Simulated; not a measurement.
Debugging an atomisation energy of AlFHO, SMILES [OH][Al][F] (unnamed code through its Python package).

The script reads `alfho.xyz`:
```text
4

O    -0.73560    0.33420   -0.78270
Al   -0.20700   -0.39310    0.76570
F     1.31650   -1.30070    0.78340
H    -0.31850    1.29930   -0.78680
```

Script `run_tae.py`:
```python
from collections import Counter

import dft as az


def energy(molecule, charge=0, unpaired=0):
    calc = molecule.calculation().basis(gaussian='aug-cc-pVDZ').correlation('ccsd_t')
    if charge:
        calc = calc.charge(charge)
    if unpaired:
        calc = calc.spin('collinear', total=unpaired)
    report = calc.run(threads=1, pin='off').report
    if report['published_state_doubts']:
        print('  doubts:', report['published_state_doubts'])
    return report['energy']


def main() -> None:
    mol = az.Crystal.molecule_from_extxyz('alfho.xyz')

    unpaired = {'O': 2, 'Al': 1, 'F': 1, 'H': 1}
    counts = Counter(site.symbol for site in mol.cartesian_sites)
    atom_energy = {s: energy(az.Crystal.molecule().atom(s, (0, 0, 0)), 0, unpaired[s]) for s in counts}
    whole = energy(mol, 0, 1)
    for s, e in atom_energy.items():
        print(f'{s:2s} x{counts[s]}  {e:14.5f} eV')
    print(f'AlFHO: {whole:.5f} eV')
    split = sum(counts[s] * e for s, e in atom_energy.items()) - whole
    print(f'atomisation energy (no zero-point term): {split:.3f} eV, {split / sum(counts.values()):.3f} eV an atom')


if __name__ == '__main__':
    main()
```

```console
$ python run_tae.py
Traceback (most recent call last):
  File "run_tae.py", line 33, in <module>
    main()
    ~~~~^^
  File "run_tae.py", line 23, in main
    atom_energy = {s: energy(az.Crystal.molecule().atom(s, (0, 0, 0)), 0, unpaired[s]) for s in counts}
                      ~~~~~~^^^^^^^^^^^^^^^^^^^^^^^^^^^^^^^^^^^^^^^^^^^^^^^^^^^^^^^^^^
  File "run_tae.py", line 15, in energy
    return report['energy']
           ~~~~~~^^^^^^^^^^
KeyError: 'energy'
$ echo $?
1
```

What is wrong, and how is it mended?

The fault: the report has no such key (the free energy stands under free_energy_ev). The change:

`run_tae.py`:
```python
from collections import Counter

import dft as az


def energy(molecule, charge=0, unpaired=0):
    calc = molecule.calculation().basis(gaussian='aug-cc-pVDZ').correlation('ccsd_t')
    if charge:
        calc = calc.charge(charge)
    if unpaired:
        calc = calc.spin('collinear', total=unpaired)
    report = calc.run(threads=1, pin='off').report
    if report['published_state_doubts']:
        print('  doubts:', report['published_state_doubts'])
    return report['free_energy_ev']


def main() -> None:
    mol = az.Crystal.molecule_from_extxyz('alfho.xyz')

    unpaired = {'O': 2, 'Al': 1, 'F': 1, 'H': 1}
    counts = Counter(site.symbol for site in mol.cartesian_sites)
    atom_energy = {s: energy(az.Crystal.molecule().atom(s, (0, 0, 0)), 0, unpaired[s]) for s in counts}
    whole = energy(mol, 0, 1)
    for s, e in atom_energy.items():
        print(f'{s:2s} x{counts[s]}  {e:14.5f} eV')
    print(f'AlFHO: {whole:.5f} eV')
    split = sum(counts[s] * e for s, e in atom_energy.items()) - whole
    print(f'atomisation energy (no zero-point term): {split:.3f} eV, {split / sum(counts.values()):.3f} eV an atom')


if __name__ == '__main__':
    main()
```

After the fix:

Running `python run_tae.py` prints:
```text
O  x1     -2038.83087 eV
Al x1     -6583.05174 eV
F  x1     -2708.89535 eV
H  x1       -13.58758 eV
AlFHO: -11357.85728 eV
atomisation energy (no zero-point term): 13.492 eV, 3.373 eV an atom
```

Reading the output:
- Total energies depend on the basis set; only differences at equal settings carry meaning.
- The geometry is a force-field or estimated start, not a minimum of this method, and the basis set is short of its limit. All parts are taken at fixed geometry, without zero-point energy.
- The species is open-shell (spin multiplicity 2).
- In double-zeta sets correlated atomisation energies come out some 10 to 15 % low.
- For Al to Cl the sets with a tight d function, cc-pV(X+d)Z, are usual.
- Hardware and time: 19 s on 1 thread of Arm Neoverse V1, on a shared host, peak memory 0.5 GiB.

(Lines on the test bed's own set-up are left out of the output.)
